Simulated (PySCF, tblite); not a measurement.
# C₆H₉GaO₂: geometry, infrared bands and NMR shifts

What infrared bands and NMR shifts should C₆H₉GaO₂ (`C=CC1=CC[O][GaH2-][O+]=C1`) show?

Computed with tblite 0.8.0 and PySCF 2.14.0, with density-fitted response routines of our own, on a single molecule in the gas phase. Atoms count from 0, in the outputs and in this text.

## 1. The molecule as given

18 atoms, charge 0, multiplicity 1; geometry from: force field or distance geometry start.

Bonds of the start (Å): C0–C1 1.33, C1–C2 1.47, C2–C3 1.34, C3–C4 1.51, C4–O5 1.42, O5–Ga6 1.85, Ga6–O7 1.87, O7–C8 1.27, C8–C2 1.49, C0–H9 1.07, C0–H10 1.09, C1–H11 1.09, C3–H12 1.09, C4–H13 1.10, C4–H14 1.12, Ga6–H15 1.61, Ga6–H16 1.60, C8–H17 1.08.

## 2. Geometry optimisation with GFN2-xTB

What the job is given:

```
{"job": {"kind": "relax", "xc": "GFN2-xTB", "basis": "xTB"}, "charge": 0, "multiplicity": 1}
C      2.845400     0.442700    -0.983200
C      2.089600    -0.396500    -0.277700
C      0.714200    -0.109100     0.167200
C     -0.020100    -1.100800     0.689600
C     -1.413500    -0.941600     1.253700
O     -2.377500    -1.026100     0.220500
Ga    -2.326800     0.493400    -0.835600
O     -0.969600     1.629200    -0.223100
C      0.205000     1.292100     0.116200
H      3.835700     0.163100    -1.271500
H      2.460500     1.408200    -1.301100
H      2.524800    -1.366700    -0.019700
H      0.407500    -2.099400     0.775400
H     -1.597800    -1.774800     1.951100
H     -1.520700     0.003200     1.844500
H     -3.748200     1.251500    -0.764300
H     -2.001400     0.055200    -2.343000
H      0.884300     2.082800     0.382700
```

Command:

```bash
OMP_NUM_THREADS=1 python probes_run.py task.json out
```

The driver reads the jobs from task.json and runs them one after another.

The log of the run:

```text
step      E/eV     max force
  0    -726.73954    2.737
  1    -726.93173    2.108
  2    -727.07514    1.439
  3    -727.20473    0.533
  4    -727.23366    0.515
  5    -727.26375    0.436
  6    -727.27853    0.287
  7    -727.28673    0.218
  8    -727.29098    0.196
  9    -727.29335    0.168
 10    -727.29553    0.150
 11    -727.29764    0.174
 12    -727.30028    0.167
 13    -727.30384    0.150
 14    -727.30726    0.130
 15    -727.30966    0.105
 16    -727.31122    0.094
 17    -727.31238    0.074
 18    -727.31345    0.082
 19    -727.31459    0.081
 20    -727.31588    0.125
 21    -727.31735    0.133
 22    -727.31885    0.088
 23    -727.32028    0.112
 24    -727.32174    0.115
 25    -727.32332    0.125
 26    -727.32482    0.108
 27    -727.32593    0.072
 28    -727.32660    0.058
 29    -727.32704    0.049
 30    -727.32747    0.052
 31    -727.32803    0.063
 32    -727.32876    0.064
 33    -727.32960    0.069
 34    -727.33042    0.060
 35    -727.33119    0.065
 36    -727.33187    0.065
 37    -727.33246    0.052
 38    -727.33295    0.054
 39    -727.33338    0.051
 40    -727.33386    0.056
 41    -727.33446    0.062
 42    -727.33510    0.071
 43    -727.33562    0.051
 44    -727.33604    0.051
 45    -727.33652    0.061
 46    -727.33713    0.066
 47    -727.33804    0.066
 48    -727.33852    0.046
 49    -727.33888    0.040
 50    -727.33928    0.064
 51    -727.33973    0.076
 52    -727.34022    0.060
 53    -727.34074    0.068
 54    -727.34135    0.070
 55    -727.34205    0.067
 56    -727.34280    0.070
 57    -727.34359    0.074
 58    -727.34438    0.119
 59    -727.34546    0.138
 60    -727.34731    0.132
 61    -727.35121    0.212
 62    -727.35216    0.165
 63    -727.35546    0.087
 64    -727.35757    0.201
 65    -727.35977    0.153
 66    -727.36443    0.129
 67    -727.36702    0.146
 68    -727.37006    0.180
 69    -727.37447    0.124
 70    -727.37877    0.149
 71    -727.38378    0.171
 72    -727.38802    0.183
 73    -727.39224    0.212
 74    -727.39566    0.170
 75    -727.39814    0.185
 76    -727.40130    0.159
 77    -727.40607    0.170
 78    -727.40919    0.147
 79    -727.41278    0.163
 80    -727.41549    0.147
 81    -727.41911    0.133
 82    -727.42207    0.126
 83    -727.42620    0.139
 84    -727.43020    0.137
 85    -727.43361    0.152
 86    -727.43710    0.123
 87    -727.44010    0.173
 88    -727.44372    0.146
 89    -727.44719    0.148
 90    -727.45069    0.170
 91    -727.45354    0.095
 92    -727.45552    0.139
 93    -727.45685    0.061
 94    -727.45768    0.082
 95    -727.45838    0.058
 96    -727.45904    0.062
 97    -727.46039    0.073
 98    -727.46162    0.074
 99    -727.46284    0.069
100    -727.46377    0.066
101    -727.46463    0.057
102    -727.46548    0.066
103    -727.46634    0.066
104    -727.46704    0.053
105    -727.46752    0.062
106    -727.46798    0.051
107    -727.46865    0.056
108    -727.46966    0.082
109    -727.47108    0.092
110    -727.47283    0.095
111    -727.47463    0.108
112    -727.47614    0.098
113    -727.47722    0.075
114    -727.47780    0.097
115    -727.47850    0.067
116    -727.47908    0.048
117    -727.47995    0.069
118    -727.48063    0.081
119    -727.48172    0.065
120    -727.48246    0.066
121    -727.48300    0.068
122    -727.48341    0.062
123    -727.48386    0.066
124    -727.48427    0.059
125    -727.48466    0.046
126    -727.48497    0.038
127    -727.48521    0.026
128    -727.48537    0.023
129    -727.48550    0.026
130    -727.48565    0.026
131    -727.48582    0.030
132    -727.48601    0.028
133    -727.48618    0.028
134    -727.48633    0.026
135    -727.48648    0.027
136    -727.48664    0.037
137    -727.48686    0.036
138    -727.48714    0.041
139    -727.48745    0.047
140    -727.48773    0.040
141    -727.48795    0.044
142    -727.48813    0.041
143    -727.48831    0.032
144    -727.48847    0.028
145    -727.48859    0.029
146    -727.48867    0.024
147    -727.48875    0.025
148    -727.48881    0.014
149    -727.48884    0.017
150    -727.48886    0.007
```

Along the way: (not every step is listed)

```tsv
step	energy from step 0 (eV)	largest force (eV/Å)
0	0.0000	2.7366
1	-0.1922	2.1077
2	-0.3356	1.4387
3	-0.4652	0.5331
4	-0.4941	0.5154
5	-0.5242	0.4364
6	-0.5390	0.2870
7	-0.5472	0.2182
8	-0.5514	0.1959
21	-0.5778	0.1332
34	-0.5909	0.0602
47	-0.5985	0.0657
60	-0.6078	0.1325
73	-0.6527	0.2117
86	-0.6976	0.1230
99	-0.7233	0.0692
112	-0.7366	0.0984
125	-0.7451	0.0460
138	-0.7476	0.0413
145	-0.7491	0.0287
146	-0.7491	0.0242
147	-0.7492	0.0248
148	-0.7493	0.0143
149	-0.7493	0.0171
150	-0.7493	0.0071
```

Close pairs (by a distance rule), those that changed most:

```tsv
bond	before (Å)	after (Å)	change (Å)
Ga6–O7	1.873	1.998	+0.125
O5–Ga6	1.851	1.767	-0.084
Ga6–H15	1.613	1.535	-0.078
Ga6–H16	1.603	1.530	-0.073
C2–C8	1.492	1.439	-0.053
C4–O5	1.416	1.374	-0.042
O7–C8	1.268	1.234	-0.034
C3–C4	1.512	1.483	-0.028
```

The next job starts from the end point, and lists it.

## 3. Vibrational analysis with GFN2-xTB

What the job is given:

```
{"job": {"kind": "ir", "xc": "GFN2-xTB", "basis": "xTB"}, "charge": 0, "multiplicity": 1}
C      3.047116     0.257785    -0.766015
C      2.194560    -0.066181     0.194510
C      0.720477     0.013931     0.127328
C      0.033738    -0.939481     0.819786
C     -1.398512    -1.310573     0.926177
O     -2.323124    -0.687382     0.123272
Ga    -2.824734     0.853152    -0.581221
O     -0.956004     1.547492    -0.711043
C      0.192527     1.100256    -0.655075
H      4.107726     0.141592    -0.625160
H      2.740014     0.624512    -1.730711
H      2.577970    -0.473922     1.120886
H      0.651958    -1.634350     1.382849
H     -1.440281    -2.400823     0.731073
H     -1.659229    -1.197725     1.996819
H     -3.494128     1.894832     0.325770
H     -3.138824     0.642803    -2.064241
H      0.959991     1.640399    -1.233326
```

The log of the run:

```text
mode    cm-1     km/mol
  1      46.4      1.11
  2      53.5      0.46
  3      78.3      0.30
  4     124.9     15.92
  5     156.7      6.86
  6     204.8      4.38
  7     208.9      2.71
  8     242.8      7.96
  9     304.9      3.74
 10     365.1     12.98
 11     389.3      1.61
 12     408.9     16.70
 13     429.9    134.85
 14     468.3     19.81
 15     514.8    190.19
 16     584.2     27.67
 17     631.4      6.50
 18     668.9     13.83
 19     691.4    244.77
 20     771.8     11.24
 21     851.6     41.54
 22     887.8      1.80
 23     899.9     11.94
 24     935.9      0.51
 25    1001.7     23.12
 26    1011.2     22.22
 27    1029.1     33.30
 28    1150.3     59.04
 29    1198.3      9.16
 30    1211.2     15.31
 31    1288.6      6.99
 32    1297.9     11.57
 33    1349.1      1.44
 34    1386.0     49.24
 35    1391.4     66.53
 36    1419.9      1.85
 37    1535.1    532.72
 38    1608.9     75.01
 39    1684.9      6.61
 40    1760.1    600.84
 41    1800.3     76.80
 42    2740.8     16.85
 43    2783.9     27.26
 44    2838.8     18.47
 45    3006.7     13.03
 46    3055.8     19.57
 47    3110.6     11.19
 48    3135.0     31.15
```

Hardware: 1 thread of Arm Neoverse N1, shared host.

Which atoms move in the most intense modes:

```tsv
cm⁻¹	km/mol	atoms
430	134.8	H15 38 %, H16 38 %
515	190.2	H15 53 %, H16 38 %
691	244.8	H16 50 %, H15 43 %
1391	66.5	H13 43 %, H14 40 %
1535	532.7	C2 29 %, C8 27 %, C3 25 %, O7 11 %
1609	75.0	C8 37 %, C3 22 %, O7 19 %, C2 17 %
1760	600.8	H15 76 %, H16 22 %
1800	76.8	H16 76 %, H15 23 %
```

## 4. Shielding tensors: PBE0/pcSseg-1

Same as in step 3 but for these lines:

```diff
@@ -1,2 +1,2 @@
-{"job": {"kind": "ir", "xc": "GFN2-xTB", "basis": "xTB"}, "charge": 0, "multiplicity": 1}
+{"job": {"kind": "nmr", "xc": "PBE0", "basis": "pcSseg-1"}, "charge": 0, "multiplicity": 1}
 C      3.047116     0.257785    -0.766015
```

With the program's defaults for keys left out, this is: GIAO PBE0/pcSseg-1 NMR shielding, non-relativistic, gas phase.

The log of the run:

```text
coarse grid: 71104 points
cycle   1  E = -2308.1216770451  dE =  9.320e-01  |g| = 1.353e+00  |ddm| = 4.078e+00
cycle   2  E = -2307.0508836612  dE =  1.071e+00  |g| = 2.564e+00  |ddm| = 3.223e+00
cycle   3  E = -2308.2890072329  dE = -1.238e+00  |g| = 6.204e-01  |ddm| = 2.900e+00
cycle   4  E = -2308.3641904756  dE = -7.518e-02  |g| = 1.012e-01  |ddm| = 6.142e-01
cycle   5  E = -2308.3649810038  dE = -7.905e-04  |g| = 5.973e-02  |ddm| = 1.250e-01
cycle   6  E = -2308.3656903448  dE = -7.093e-04  |g| = 2.347e-02  |ddm| = 6.283e-02
cycle   7  E = -2308.3657914889  dE = -1.011e-04  |g| = 7.351e-03  |ddm| = 2.125e-02
cycle   8  E = -2308.3658014415  dE = -9.953e-06  |g| = 1.683e-03  |ddm| = 7.135e-03
final grid: 151304 points
cycle   9  E = -2308.3658328093  dE =  8.385e-07  |g| = 2.871e-03  |ddm| = 4.615e-03
cycle  10  E = -2308.3658283439  dE =  4.465e-06  |g| = 5.360e-03  |ddm| = 6.474e-03
cycle  11  E = -2308.3658346002  dE = -6.256e-06  |g| = 4.508e-04  |ddm| = 4.341e-03
cycle  12  E = -2308.3658346382  dE = -3.793e-08  |g| = 6.390e-05  |ddm| = 3.622e-04
cycle  13  E = -2308.3658346392  dE = -1.056e-09  |g| = 3.066e-05  |ddm| = 1.024e-04
cycle  14  E = -2308.3658346395  dE = -2.779e-10  |g| = 9.630e-06  |ddm| = 4.632e-05
converged SCF energy = -2308.3658346395

GIAO shielding tensors (ppm)
atom      isotropic    diamagn.    paramagn.     s11        s22        s33       span
  0 C       67.506     255.566    -188.060    -38.317     71.138    169.697    208.014
  1 C       40.835     254.102    -213.267    -76.812     59.236    140.082    216.894
  2 C       50.692     262.790    -212.098    -45.539     52.721    144.896    190.435
  3 C       -4.479     259.370    -263.848   -143.730      0.765    129.529    273.259
  4 C      106.446     238.901    -132.455     81.545     95.915    141.878     60.332
  5 O      266.648     403.314    -136.666    155.377    284.713    359.855    204.478
  6 Ga    1477.156    2638.846   -1161.691   1294.552   1449.181   1687.734    393.182
  7 O     -212.471     403.276    -615.747   -701.563   -268.042    332.193   1033.756
  8 C      -21.768     246.965    -268.734    -92.219    -70.232     97.146    189.365
  9 H       26.137      27.719      -1.582     24.115     25.062     29.234      5.119
 10 H       25.980      32.668      -6.688     23.408     24.968     29.563      6.154
 11 H       24.923      31.176      -6.253     22.608     23.465     28.697      6.089
 12 H       24.205      33.820      -9.615     18.967     23.555     30.093     11.126
 13 H       25.840      26.526      -0.686     20.291     25.289     31.939     11.648
 14 H       25.746      26.551      -0.805     20.573     25.170     31.497     10.924
 15 H       26.874      28.754      -1.880     20.813     21.395     38.414     17.601
 16 H       27.204      29.046      -1.842     21.209     21.541     38.860     17.651
 17 H       21.739      31.331      -9.592     18.139     21.299     25.778      7.640
```

Run time: 2.1 min. Hardware: 1 thread of Arm Neoverse N1, shared host; peak memory 1.1 GiB.

The references, computed at this level on geometries of the same kind, shield at (ppm): 1H TMS 31.72, 13C TMS 186.9, 17O H2O 336.1. Their shielding less the atom's gives the shift. The references are single molecules in the gas phase, so shifts against H2O, NH3, PH3, H3PO4 or CFCl3 are not on the usual liquid scales and can be off by tens of ppm. Atoms listed in one row are averaged.

```tsv
atoms	environment	σ (ppm)	δ (ppm)
C8	aldehyde carbonyl carbon	-21.8	208.7
C3	β carbon of a C=C–C=O unit	-4.5	191.4
C1	alkene CH	40.8	146.1
C2	α carbon of a C=C–C=O unit	50.7	136.2
C0	terminal =CH2 carbon	67.5	119.4
C4	allylic sp3 CH2 bonded to O	106.4	80.5
H17	hydrogen on an aldehyde carbonyl carbon	21.74	9.98
H12	hydrogen on a β carbon of a C=C–C=O unit	24.20	7.51
H11	hydrogen on an alkene CH	24.92	6.79
H13, H14	hydrogen on an allylic sp3 CH2 bonded to O	25.79	5.92
H10	hydrogen on a terminal =CH2 carbon	25.98	5.74
H9	hydrogen on a terminal =CH2 carbon	26.14	5.58
H15, H16	hydrogen on a Ga bonded to 2 O, in a 7-membered ring	27.04	4.68
O7	donor oxygen of a Lewis adduct	-212.5	548.5
O5	oxygen bonded to C, Ga, in a 7-membered ring	266.6	69.4
Ga6	Ga bonded to 2 O, 2 H, in a 7-membered ring	1477	–
```

Charges from the same density, by scheme (e):

```tsv
atoms	Mulliken	IAO	Hirshfeld	ESP fit
C0	-0.15	-0.32	-0.10	-0.41
C1	-0.16	-0.14	-0.04	-0.20
C2	-0.32	-0.10	-0.02	-0.16
C3	-0.12	-0.05	0.02	0.01
C4	0.26	-0.03	0.01	0.17
O5	-0.76	-0.63	-0.31	-0.53
Ga6	0.81	0.65	0.36	0.71
O7	-0.51	-0.35	-0.15	-0.45
C8	0.46	0.26	0.16	0.57
```

Mayer bond orders: C0–C1 1.96, C1–C2 1.04, C2–C3 1.61, C3–C4 1.06, C4–O5 1.04, O5–Ga6 0.65, Ga6–O7 0.26, O7–C8 1.65, C8–C2 1.14.

Ring of atoms C2, C3, C4, O5, Ga6, O7, C8: NICS(0) 1.2, NICS(1) -0.5, NICS(1)zz 2.6 ppm (means of both faces).

Orbitals, density, ELF and potential are computed afterwards from the orbital file.

Frontier orbitals at PBE0/pcSseg-1, with the share of their density that lies nearest to each atom:

```tsv
orbital	energy (eV)	lies on
HOMO	-6.89	O5 44 %; H15 19 %; H16 13 %
LUMO	-2.95	C3, C8 about 27 % each; O7 17 %; C2 7 %
```

ELF in a plane through or near 10 of the atoms.

Ten even steps from '0' (0.00) to '9' (1.00):
```
0000000000000000000000000000
0000000000000000000000000000
0000000000000000000000000000
0000000000025300000000000000
0000000000099920254100000000
0000000010099951586200000000
0000000386049857255100000000
0000000388404259234342000000
0000440164556855377863000000
0003996464472650178841000000
0007999277564740033111000000
0005998245127853212731100000
0000444673067167814451210000
0000002671299567821312200000
0000000210499228710232000000
0000000000298016500111000000
0000000000010001000000000000
0000000000000000000000000000
0000000000000000000000000000
0000000000000000000000000000
```
The map spans 13.5 Å across and 9.7 Å up, centred on the molecule. Atoms in the plane (x, y in Å): C0 (-3.1, -0.5), C1 (-2.2, 0.3), C2 (-0.7, 0.1), C3 (0.0, 1.3), C4 (1.5, 1.6), Ga6 (2.8, -1.1), C8 (-0.2, -1.2), H9 (-4.1, -0.3), H12 (-0.6, 2.2), H17 (-1.0, -2.0).

On the surface of density 0.002 e/bohr³ the electrostatic potential runs from -1.56 V near O5 to 1.48 V near H12.

## 5. Summary of results

| quantity | value |
| --- | --- |
| strongest single infrared mode (GFN2-xTB) | 1760 cm⁻¹, 601 km/mol |
| zero-point energy (GFN2-xTB) | 78.2 kcal/mol |
| 13C shifts against TMS (PBE0/pcSseg-1) | 208.7, 191.4, 146.1, 136.2, 119.4, 80.5 ppm |
| 1H shifts against TMS (PBE0/pcSseg-1, means over atoms taken as alike) | 9.98, 7.51, 6.79, 5.92, 5.74, 5.58, 4.68 ppm |
| 17O shifts against H2O (PBE0/pcSseg-1) | 548.5, 69.4 ppm |
| shieldings of Ga (PBE0/pcSseg-1) | Ga6 1477.2 ppm |
| surface potential, least and greatest | -1.56 V and 1.48 V |

Relaxing lowered the energy by 0.749 eV in 150 steps; the close pair that moved most is Ga6–O7, from 1.873 to 1.998 Å. All 48 modes are real, so the xTB geometry is a minimum. The strongest single mode, at 1760 cm⁻¹, moves mainly H15. Unscaled tight-binding wavenumbers are off by several per cent, some by more. Its intensities can rank the bands wrongly. C8 (aldehyde carbonyl carbon) lies farthest downfield among carbon, at 208.7 ppm; low-lying n→π* states of the double bond to the heteroatom give a large paramagnetic term (-269 ppm). The most deshielded hydrogen is H17 (hydrogen on an aldehyde carbonyl carbon), at 9.98 ppm: deshielded by the polar, anisotropic C=O bond. At PBE0/pcSseg-1: Shielding is most anisotropic at O7 (span 1034 ppm, paramagnetic term -616 ppm). At PBE0/pcSseg-1, counted by nearest atom on the grid, the HOMO lies on O5 44 %; H15 19 %, the LUMO on C3, C8 about 27 % each; O7 17 %. Spin-orbit coupling is left out, which matters for shieldings and couplings at and beside the heavy atoms.
